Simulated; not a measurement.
# Ba4Si: from a guess to a relaxed structure

The task: take a trial cell of Ba4Si to zero force and stress.

Method: DFT PBE, scalar-relativistic, plane waves, PAW.

## 1. The system as given

The structure is cubic, space group I-43m (No. 217). Conventional cell: a = 7.434 Å, b = 7.434 Å, c = 7.434 Å, α = 90.00°, β = 90.00°, γ = 90.00°. Ba (site symmetry 3m) is surrounded by 1 Si at 2.25 Å. Si (site symmetry -43m) has 4 Ba at 2.25 Å as nearest neighbours.

As a file:

```
Ba Si
1.0
    -3.71696    3.71696    3.71696
     3.71696   -3.71696    3.71696
     3.71696    3.71696   -3.71696
Ba Si
4 1
Direct
  0.34960 0.34960 0.34960
  0.65040 0.00000 0.00000
  0.00000 0.00000 0.65040
  0.00000 0.65040 0.00000
  0.00000 0.00000 0.00000
```

The cell is invented: species swapped into a database cell of GeF4 (I-43m, No. 217), with Si on the Ge sites and Ba on the F sites. Its size is a rough estimate.

## 2. Probe: one point on a coarse mesh

The input, input.yaml:

```yaml
crystal:
  lattice:
    - [-3.71695812, 3.71695812, 3.71695812]
    - [3.71695812, -3.71695812, 3.71695812]
    - [3.71695812, 3.71695812, -3.71695812]
  atoms:
    - { symbol: Ba, position: [0.34959999, 0.34959999, 0.34959999] }
    - { symbol: Ba, position: [0.65040001, 0.0, 0.0] }
    - { symbol: Ba, position: [0.0, 0.0, 0.65040001] }
    - { symbol: Ba, position: [0.0, 0.65040001, 0.0] }
    - { symbol: Si, position: [0.0, 0.0, 0.0] }
basis:
  ecutwfc: 420
kpoints:
  mp_grid: { grid: [4, 4, 4] }
hamiltonian:
  xc: pbe
scf:
  occupations: { method: gaussian, width: 0.1 }
  lower_state_search: "off"
output:
  forces: true
  stress: true
  eigenvalues: true
```

Started as:

```sh
> dft run input.yaml --threads 1 --pin off --max-ram 2048MiB --backend cpu --events-out ev --progress --plain --runs-dir out
```

Log (excerpt; [...] marks lines left out):

```text
[...]
SCF converged after 7 iterations
Free energy (F): -24422.871026 eV
[...]
E sigma→0 (E₀):  -24422.839088 eV
Entropy (-TS):   -0.063875 eV (-12.775 meV/atom)
Fermi energy:    8.002446 eV
[...]
--- Forces (eV/Å), atoms counted from 1 ---
  atom   1  Ba     5.55045354     5.55045354     5.55045354
  atom   2  Ba     5.55045354    -5.55045354    -5.55045354
  atom   3  Ba    -5.55045354    -5.55045354     5.55045354
  atom   4  Ba    -5.55045354     5.55045354    -5.55045354
  atom   5  Si    -0.00000000    -0.00000000     0.00000000
[...]
--- Stress (GPa, compression-positive) ---
       22.928628       0.000000       0.000000
       -0.000000      22.928628       0.000000
       -0.000000       0.000000      22.928628
  P = ⅓ Tr σ = 22.9286 GPa (229.286 kbar)
--- Band table (eV; the first three rows and the last of 8) ---
  k-point 0: bands = ["-20.4186", "-20.0946", "-20.0946", "-20.0946", "-7.7025", "-6.5225", "-6.5225", "-6.5225", "-5.3315", "-5.3315", "-5.3315", "-5.2732", "-5.2732", "-5.1141", "-5.1141", "-5.1141", "3.6002", "6.3201", "7.1157", "7.1157", "7.1157", "7.7610", "7.7610", "8.8517", [...]
[...]
```

Wall time 3.9 s (1 thread of Intel Xeon Platinum 8488C (Sapphire Rapids), shared host); peak memory 0.42 GiB.

From the probe: pressure 22.9 GPa, largest force 9.61 eV/Å, gap on this mesh none (metal). A cheap, loose relaxation comes first.

## 3. Coarse relaxation

Changes to input.yaml since step 2:

```diff
@@ -24 +24,6 @@
   eigenvalues: true
+relax:
+  adjacent_minimum: "off"
+  f_tol: 0.04
+  max_steps: 70
+  cell: { stress_tol: 0.4 }
```

Started as:

```sh
> dft run input.yaml --threads 1 --pin off --max-ram 2048MiB --backend cpu --events-out ev --progress --plain --runs-dir out
```

Log:

```text
Warning: RAYON_NUM_THREADS=1 ignored (pool sized by the plan → 1); use --threads N
Engine: dft, x86_64-unknown-linux-gnu
Pseudopotentials: kind: paw
Pseudopotential: Ba, paw, valence charge 10, recommended cutoff 420 eV (normal), Ba.paw
Pseudopotential: Si, paw, valence charge 4, recommended cutoff 420 eV (normal), Si.paw
Functional definition: PBE
  parameter kappa = 0.804
  parameter beta = 0.06672455060314922
  exchange = pbe_x(kappa = kappa, mu = beta*pi^2/3)
  correlation = pbe_c(beta = beta)
Crystal: 5 atoms, lattice volume = 205.411 Å³
Basis set: ecut = 420 eV, 4093 PW (Γ), exchange–correlation on 90×90×90 points (8 copies of the dense FFT grid, shifted against one another)
Bands: 27, of which v1, the nominal top of the filled ones, is band 22 counted from 1 (21 counted from 0)
Symmetry: 24 space group operations
Space group: I-43m (ITA 217), of the structure as read, at distance tolerance 5.9e-5 Å
k-points: 8 of 64 (time reversal used)
Non-local potential: Ba, projectors of the file, l = 0: 3, l = 1: 2, l = 2: 2, l = 3: 2
Non-local potential: Si, projectors of the file, l = 0: 2, l = 1: 2, l = 2: 2
PAW form: soft (Blöchl's): semilocal exchange-correlation on the pseudo side does not see the compensation charge
PAW one-centre angular grid: Ba, 194 points (default); XC on 64 Gauss nodes
PAW one-centre angular grid: Si, 110 points (default); XC on 64 Gauss nodes
Initial density: superposition of atomic densities (neutral atoms: chi_scale 0, normalization atom), corrected by the library's trained network
Initial wavefunctions: pseudopotential atomic-orbital guess
Functional: x = pbe(κ = 0.804, μ = 0.2195149727645171), c = pbe(β = 0.06672455060314922)
SCF iter   1: F=—  HF=-24422.865776 eV  |F-HF|=—  |Δ(HF+E_count)|=         —  Δρ=4.56e-3  dr2=5.36e-2  ethr=1.77e-3  ⟨swp⟩=9.1  Hψ=1328  notcnv=0
preconditioner: auto → Kerker (q_TF=auto, 2.110 Å⁻¹)  [metal: Δε(μ)=0.027 eV  Ē_g=10.249 eV  σ=0.100 eV  W_gap=0.15  n_scr=42 (ndim 8)  ℏωp=15.1 eV  f_vac=0.000  D(μ)=12.45/eV (n_scr^D=134)]
SCF iter   2: F=—  HF=-24422.868592 eV  |F-HF|=—  |Δ(HF+E_count)|=   2.82e-3  Δρ=2.60e-3  dr2=1.39e-2  ethr=1.22e-4  ⟨swp⟩=1.8  Hψ=296  notcnv=0  defer=1
SCF iter   3: F=—  HF=-24422.870797 eV  |F-HF|=—  |Δ(HF+E_count)|=   2.21e-3  Δρ=5.36e-4  dr2=1.04e-3  ethr=3.15e-5  ⟨swp⟩=2.8  Hψ=359  notcnv=0  defer=1
SCF iter   4: F=—  HF=-24422.870964 eV  |F-HF|=—  |Δ(HF+E_count)|=   1.67e-4  Δρ=1.54e-4  dr2=1.18e-4  ethr=2.36e-6  ⟨swp⟩=2.0  Hψ=246  notcnv=0  defer=1
SCF iter   5: F=—  HF=-24422.870966 eV  |F-HF|=—  |Δ(HF+E_count)|=   1.78e-6  Δρ=3.81e-5  dr2=6.54e-6  ethr=2.68e-7  ⟨swp⟩=2.1  Hψ=278  notcnv=0  defer=1
SCF iter   6: F=—  HF=-24422.871026 eV  |F-HF|=—  |Δ(HF+E_count)|=   6.01e-5  Δρ=8.58e-6  dr2=2.70e-7  ethr=1.49e-8  ⟨swp⟩=2.5  Hψ=375  notcnv=0  defer=1
SCF iter   7: F=-24422.871026 eV  HF=-24422.871026 eV  |F-HF|=6.95e-9  |Δ(HF+E_count)|=   5.11e-8  Δρ=1.83e-6  dr2=6.62e-9  ethr=2.27e-10  ⟨swp⟩=7.9  Hψ=1119  notcnv=0
SCF 1 converged in 7 iterations: F = -24422.871026 eV  dr2 = 6.62e-9
relax step   1: F+E_penalty+E_count = -24422.87102578 eV  Δ(F+E_penalty+E_count) = +0.000e0 eV  max|allowed force component| = 5.550e0 eV/Å  Δτ_max = 0.0000 Å  P = +22.929 GPa  Ω = 205.411 Å³  (7 SCF iters, dr2 threshold 1.00e-7 eV, accepted)
Crystal: 5 atoms, lattice volume = 215.955 Å³
Basis set: ecut = 420 eV, 4189 PW (Γ), exchange–correlation on 90×90×90 points (8 copies of the dense FFT grid, shifted against one another)
Initial density: handed on by an earlier stage of this run
Initial wavefunctions: those handed on with the density
SCF iter   1: F=—  HF=-24430.028323 eV  |F-HF|=—  |Δ(HF+E_count)|=         —  Δρ=1.88e-2  dr2=2.64e0  ethr=3.10e-3  ⟨swp⟩=7.1  Hψ=1132  notcnv=0
preconditioner: auto → Kerker (q_TF=auto, 2.093 Å⁻¹)  [metal: Δε(μ)=0.073 eV  Ē_g=10.516 eV  σ=0.100 eV  W_gap=0.38  n_scr=42 (ndim 8)  ℏωp=15.2 eV  f_vac=0.000  D(μ)=5.43/eV (n_scr^D=42)]
SCF iter   2: F=—  HF=-24429.558834 eV  |F-HF|=—  |Δ(HF+E_count)|=   4.69e-1  Δρ=7.73e-3  dr2=4.34e-1  ethr=3.10e-3  ⟨swp⟩=3.0  Hψ=381  notcnv=0  defer=2
preconditioner: auto → Resta (q_TF=auto, 2.093 Å⁻¹)  ε∞=3.1  [insulator: Δε(μ)=0.147 eV  Ē_g=10.569 eV  σ=0.100 eV  W_gap=0.70  n_scr=42 (ndim 8)  ℏωp=15.2 eV  f_vac=0.000  D(μ)=6.74/eV (n_scr^D=54)  ε∞_Penn≈3.1]
SCF iter   3: F=—  HF=-24429.468251 eV  |F-HF|=—  |Δ(HF+E_count)|=   9.06e-2  Δρ=1.10e-3  dr2=7.00e-3  ethr=9.85e-4  ⟨swp⟩=2.9  Hψ=314  notcnv=0  defer=2
SCF iter   4: F=—  HF=-24429.467947 eV  |F-HF|=—  |Δ(HF+E_count)|=   3.04e-4  Δρ=3.51e-4  dr2=1.02e-3  ethr=1.59e-5  ⟨swp⟩=2.5  Hψ=466  notcnv=0  defer=2
SCF iter   5: F=—  HF=-24429.467721 eV  |F-HF|=—  |Δ(HF+E_count)|=   2.26e-4  Δρ=7.89e-5  dr2=3.78e-5  ethr=2.32e-6  ⟨swp⟩=2.0  Hψ=296  notcnv=0  defer=2
SCF iter   6: F=—  HF=-24429.467767 eV  |F-HF|=—  |Δ(HF+E_count)|=   4.55e-5  Δρ=1.87e-5  dr2=2.10e-6  ethr=8.59e-8  ⟨swp⟩=2.0  Hψ=340  notcnv=0  defer=2
SCF iter   7: F=-24429.467767 eV  HF=-24429.467767 eV  |F-HF|=2.62e-9  |Δ(HF+E_count)|=   6.53e-8  Δρ=3.17e-6  dr2=3.25e-8  ethr=1.14e-9  ⟨swp⟩=9.4  Hψ=1278  notcnv=0
SCF 2 converged in 7 iterations: F = -24429.467767 eV  dr2 = 3.25e-8
relax step   2: F+E_penalty+E_count = -24429.46776652 eV  Δ(F+E_penalty+E_count) = -6.597e0 eV  max|allowed force component| = 2.713e0 eV/Å  Δτ_max = 0.1950 Å  P = +12.354 GPa  Ω = 215.955 Å³  energy of the carried Pulay correction = -3.402e-4 eV  (7 SCF iters, dr2 threshold 5.00e-7 eV, accepted)
Crystal: 5 atoms, lattice volume = 248.444 Å³
Basis set: ecut = 420 eV, 4897 PW (Γ), exchange–correlation on 90×90×90 points (8 copies of the dense FFT grid, shifted against one another)
SCF iter   1: F=—  HF=-24433.085941 eV  |F-HF|=—  |Δ(HF+E_count)|=         —  Δρ=1.46e-2  dr2=2.33e0  ethr=3.10e-3  ⟨swp⟩=8.5  Hψ=1294  notcnv=0
preconditioner: auto → Resta (q_TF=auto, 2.045 Å⁻¹)  ε∞=12.2  [insulator: Δε(μ)=0.100 eV  Ē_g=2.442 eV  σ=0.100 eV  W_gap=0.51  n_scr=42 (ndim 8)  ℏωp=8.2 eV  f_vac=0.000  D(μ)=6.88/eV (n_scr^D=42)  ε∞_Penn≈12.2]
SCF iter   2: F=—  HF=-24432.705412 eV  |F-HF|=—  |Δ(HF+E_count)|=   3.81e-1  Δρ=3.35e-3  dr2=8.40e-2  ethr=3.10e-3  ⟨swp⟩=3.0  Hψ=388  notcnv=0
preconditioner: auto → Kerker (q_TF=auto, 2.045 Å⁻¹)  [metal: Δε(μ)=0.110 eV  Ē_g=2.643 eV  σ=0.100 eV  W_gap=0.49  n_scr=42 (ndim 8)  ℏωp=8.2 eV  f_vac=0.000  D(μ)=9.48/eV (n_scr^D=78)]
SCF iter   3: F=—  HF=-24432.691939 eV  |F-HF|=—  |Δ(HF+E_count)|=   1.35e-2  Δρ=1.33e-3  dr2=8.83e-3  ethr=1.91e-4  ⟨swp⟩=2.2  Hψ=395  notcnv=0
SCF iter   4: F=—  HF=-24432.690262 eV  |F-HF|=—  |Δ(HF+E_count)|=   1.68e-3  Δρ=2.65e-4  dr2=5.13e-4  ethr=2.01e-5  ⟨swp⟩=2.2  Hψ=323  notcnv=0
SCF iter   5: F=—  HF=-24432.690216 eV  |F-HF|=—  |Δ(HF+E_count)|=   4.61e-5  Δρ=1.21e-4  dr2=1.31e-4  ethr=1.17e-6  ⟨swp⟩=2.2  Hψ=347  notcnv=0
SCF iter   6: F=—  HF=-24432.690267 eV  |F-HF|=—  |Δ(HF+E_count)|=   5.05e-5  Δρ=3.28e-5  dr2=6.88e-6  ethr=2.99e-7  ⟨swp⟩=2.5  Hψ=359  notcnv=0
SCF iter   7: F=-24432.690266 eV  HF=-24432.690266 eV  |F-HF|=3.23e-8  |Δ(HF+E_count)|=   7.44e-7  Δρ=6.93e-6  dr2=2.27e-7  ethr=1.14e-9  ⟨swp⟩=8.9  Hψ=1659  notcnv=0
SCF 3 converged in 7 iterations: F = -24432.690266 eV  dr2 = 2.27e-7
relax step   3: F+E_penalty+E_count = -24432.69026596 eV  Δ(F+E_penalty+E_count) = -3.222e0 eV  max|allowed force component| = 1.110e0 eV/Å  Δτ_max = 0.1219 Å  P = +4.549 GPa  Ω = 248.444 Å³  energy of the carried Pulay correction = -1.289e-3 eV  (7 SCF iters, dr2 threshold 5.00e-7 eV, accepted)
[... 12 lines left out ...]
relax step   4: F+E_penalty+E_count = -24433.89005572 eV  Δ(F+E_penalty+E_count) = -1.200e0 eV  max|allowed force component| = 2.373e-1 eV/Å  Δτ_max = 0.2000 Å  P = +0.507 GPa  Ω = 268.825 Å³  energy of the carried Pulay correction = -1.819e-3 eV  (8 SCF iters, dr2 threshold 5.00e-7 eV, accepted)
[... 13 lines left out ...]
relax step   5: F+E_penalty+E_count = -24434.03979858 eV  Δ(F+E_penalty+E_count) = -1.497e-1 eV  max|allowed force component| = 1.220e-1 eV/Å  Δτ_max = 0.1431 Å  P = +0.375 GPa  Ω = 254.790 Å³  energy of the carried Pulay correction = -1.459e-3 eV  (7 SCF iters, dr2 threshold 5.00e-7 eV, accepted)
[... 12 lines left out ...]
relax step   6: F+E_penalty+E_count = -24434.10953204 eV  Δ(F+E_penalty+E_count) = -6.973e-2 eV  max|allowed force component| = 2.810e-3 eV/Å  Δτ_max = 0.2000 Å  P = -0.380 GPa  Ω = 255.088 Å³  energy of the carried Pulay correction = -1.467e-3 eV  (7 SCF iters, dr2 threshold 5.00e-7 eV, accepted)
[... 11 lines left out ...]
relax step   7: F+E_penalty+E_count = -24434.12061117 eV  Δ(F+E_penalty+E_count) = -1.108e-2 eV  max|allowed force component| = 5.848e-3 eV/Å  Δτ_max = 0.0476 Å  P = +0.032 GPa  Ω = 246.959 Å³  energy of the carried Pulay correction = -1.249e-3 eV  (7 SCF iters, accepted)
Basis set: ecut = 420 eV, 4897 PW (Γ), exchange–correlation on 96×96×96 points (8 copies of the dense FFT grid, shifted against one another)
Initial wavefunctions: pseudopotential atomic-orbital guess (no wavefunctions were taken with the density)
iter 1 solved again at ethr=9.39e-8 eV; its pass at ethr=3.10e-3 eV (dr2=4.13e-5 eV) is discarded
SCF iter   1: F=—  HF=-24434.122831 eV  |F-HF|=—  |Δ(HF+E_count)|=         —  Δρ=5.89e-5  dr2=1.39e-6  ethr=9.39e-8  ⟨swp⟩=4.2  Hψ=1996  notcnv=0
preconditioner: auto → Kerker (q_TF=auto, 2.047 Å⁻¹)  [metal: Δε(μ)=0.030 eV  Ē_g=2.547 eV  σ=0.100 eV  W_gap=0.16  n_scr=42 (ndim 8)  ℏωp=8.2 eV  f_vac=0.000  D(μ)=6.43/eV (n_scr^D=42)]
SCF iter   2: F=—  HF=-24434.122770 eV  |F-HF|=—  |Δ(HF+E_count)|=   6.18e-5  Δρ=3.15e-5  dr2=2.78e-7  ethr=3.16e-9  ⟨swp⟩=2.6  Hψ=385  notcnv=0
SCF iter   3: F=-24434.122774 eV  HF=-24434.122774 eV  |F-HF|=4.38e-8  |Δ(HF+E_count)|=   4.69e-6  Δρ=3.15e-6  dr2=3.04e-9  ethr=7.27e-12  ⟨swp⟩=5.5  Hψ=1247  notcnv=0
SCF 8 converged in 3 iterations: F = -24434.122774 eV  dr2 = 3.04e-9
relax step   8: F+E_penalty+E_count = -24434.12277442 eV  Δ(F+E_penalty+E_count) = -2.163e-3 eV  max|allowed force component| = 5.816e-3 eV/Å  Δτ_max = 0.0000 Å  P = +0.044 GPa  Ω = 246.959 Å³  stress off target by 4.44e-2 GPa  SCF on the basis re-selected at this cell (its energy is not comparable with the rows above)  (3 SCF iters)
basis re-selected at this cell: Δ(F+E_penalty+E_count) = -2.163e-3 eV, ΔP = +0.012 GPa vs the last step (what re-selecting the basis moved, of the pressure what is left beyond the Pulay correction that the steps carried, after the strain that the cell walked since its last selection, with what the two solves' SCF thresholds leave and, on support functions, any second-order correction that the steps lacked; it is no measure of the basis error at this ecutwfc). The dense FFT grid was sized anew with the basis: this SCF ran on 48×48×48 points, the steps before it on 45×45×45, so part of this shift can come from that change (see relax.cell in the input reference). This SCF's stress stands 4.44e-2 GPa from its target on what of the cell is left free (relax.cell.stress_tol is 4.00e-1 GPa) and its largest allowed force component is 5.82e-3 eV/Å (relax.f_tol is 4.00e-2 eV/Å): within both
SCF converged after 3 iterations
Free energy (F): -24434.122774 eV
Harris-Foulkes:  -24434.122774 eV  (|F-HF|=4.38e-8)
Internal energy: -24434.090651 eV  (E = F + TS)
E sigma→0 (E₀):  -24434.106713 eV
Entropy (-TS):   -0.032124 eV (-6.425 meV/atom)
Fermi energy:    6.510841 eV
--- Per-component energies (eV) ---
  E_band       = -301.001708
  E_kinetic    = 708.570906
  E_local      = -1506.443381  (includes V_loc(G=0)·N_el)
  E_nonlocal   = 254.189220
  E_hartree    = 486.091429
  E_xc         = -723.639374
  E_vxc        = -584.307884  (∫ρ·V_xc dr)
  E_paw        = -21415.792533  (= ΣΔE_a)
  E_vpaw       = -145.193456  (= ΣTr[D̂ρ^β])
  E_aug_tail   = -0.000000  (compensation charges beyond the density's cutoff)
  E_ewald      = -2237.066918
  E_smearing   = -0.032124  (= −TS)
  E_closure    = 0.000000  (closes the sum)
  Σ components = -24434.122774   (vs F -24434.122774, Δ=0.00e0)
--- Forces (eV/Å), atoms counted from 1 ---
  atom   1  Ba     0.00581578     0.00581578     0.00581578
  atom   2  Ba     0.00581578    -0.00581578    -0.00581578
  atom   3  Ba    -0.00581578    -0.00581578     0.00581578
  atom   4  Ba    -0.00581578     0.00581578    -0.00581578
  atom   5  Si     0.00000000    -0.00000000     0.00000000
  max |Σ_I F_I| component: 1.01e-17 eV/Å
--- Stress (GPa, compression-positive) ---
        0.044362       0.000000      -0.000000
        0.000000       0.044362      -0.000000
       -0.000000       0.000000       0.044362
  P = ⅓ Tr σ = 0.0444 GPa (0.444 kbar)
--- Band table (eV; the first three rows and the last of 8) ---
  k-point 0: bands = ["-22.3066", "-22.1885", "-22.1885", "-22.1885", "-7.8300", "-7.8300", "-7.8300", "-7.7564", "-7.7564", "-7.7564", "-7.1650", "-7.1650", "-7.1650", "-7.0926", "-7.0926", "-6.9203", "-0.2828", "4.4660", "5.5564", "5.5564", "6.5378", "6.5378", "6.5378", "6.6654", "6.6654", "7.2792", "7.2792"]
  k-point 1: bands = ["-22.2892", "-22.2057", "-22.1889", "-22.1889", "-7.8119", "-7.8093", "-7.7265", "-7.7149", "-7.6957", "-7.6471", "-7.2838", "-7.2614", "-7.2025", "-7.1549", "-7.1421", "-6.9916", "-0.0504", "4.7713", "5.5308", "5.6867", "5.8539", "6.0299", "6.5424", "6.8850", "7.2093", "7.3081", "7.5063"]
  k-point 2: bands = ["-22.2475", "-22.2472", "-22.1893", "-22.1892", "-7.8089", "-7.8040", "-7.5660", "-7.5398", "-7.4940", "-7.4839", "-7.4570", "-7.4322", "-7.3982", "-7.3726", "-7.0855", "-7.0803", "0.2138", "4.6097", "5.4663", "5.7719", "5.9096", "6.0792", "7.0152", "7.0948", "7.2483", "7.4392", "7.5618"]
  k-point 7: bands = ["-22.2464", "-22.2464", "-22.2464", "-22.1324", "-7.9365", "-7.9365", "-7.8864", "-7.6927", "-7.6927", "-7.6927", "-7.1552", "-7.1552", "-7.1552", "-7.0370", "-7.0370", "-7.0370", "0.6815", "4.4831", "4.4831", "4.4831", "6.2502", "6.2502", "6.2502", "7.2654", "7.2654", "7.3505", "7.3505"]
--- Relaxed structure (7 steps of the walk, 7 accepted, 1 SCFs on fresh bases) ---
  F+E_penalty+E_count = -24434.12277442 eV   max|allowed force component| = 5.816e-3 eV/Å   (the final SCF, on the basis selected at the relaxed cell)
  cell:  # Å, volume = 246.9594 Å³
    - [-3.952348104796612, 3.952348104796612, 3.952348104796612]
    - [3.952348104796612, -3.952348104796612, 3.952348104796612]
    - [3.952348104796612, 3.952348104796612, -3.952348104796612]
  atoms:
    - { symbol: Ba, position: [0.4905608525519168, 0.4905608525519168, 0.4905608525519168] }
    - { symbol: Ba, position: [0.5094391474480834, 0.0, 0.0] }
    - { symbol: Ba, position: [0.0, 0.0, 0.5094391474480834] }
    - { symbol: Ba, position: [0.0, 0.5094391474480834, 0.0] }
    - { symbol: Si, position: [-2.426866750674984e-18, -1.5867974908259525e-18, -4.667051443605756e-19] }
```

Run time: 32 s. Hardware: 1 thread of Intel Xeon Platinum 8488C (Sapphire Rapids), shared host; peak memory 0.46 GiB.

Step by step:

| step | E - E(step 1) (eV/cell) | largest force component (eV/Å) | pressure (GPa) | volume (Å³) |
| --- | --- | --- | --- | --- |
| 1 | 0.0000 | 5.5505 | 22.93 | 205.41 |
| 2 | -6.5967 | 2.7126 | 12.35 | 215.95 |
| 3 | -9.8192 | 1.1097 | 4.55 | 248.44 |
| 4 | -11.0190 | 0.2373 | 0.51 | 268.82 |
| 5 | -11.1688 | 0.1220 | 0.38 | 254.79 |
| 6 | -11.2385 | 0.0028 | -0.38 | 255.09 |
| 7 | -11.2496 | 0.0058 | 0.03 | 246.96 |
| 8 | -11.2517 | 0.0058 | 0.04 | 246.96 |

Step 1 is the start. Step 8 repeats the geometry before it on a plane-wave basis chosen anew for that cell, so its energy need not be comparable with the rows above.

Lengths and angles in the start's conventional setting:

|  | before | after | change |
| --- | --- | --- | --- |
| a (Å) | 7.434 | 7.905 | +6.3 % |
| b (Å) | 7.434 | 7.905 | +6.3 % |
| c (Å) | 7.434 | 7.905 | +6.3 % |
| volume (Å³/atom) | 41.08 | 49.39 | +20.2 % |
| shortest distance (Å) | 2.251 | 3.358 | +49.2 % |
| space group (0.01 Å) | I-43m | I-43m | same |

The run keeps the 24 symmetry operations of the start, so it could not have lowered the symmetry.

(Part 1 of 3 ends here.)
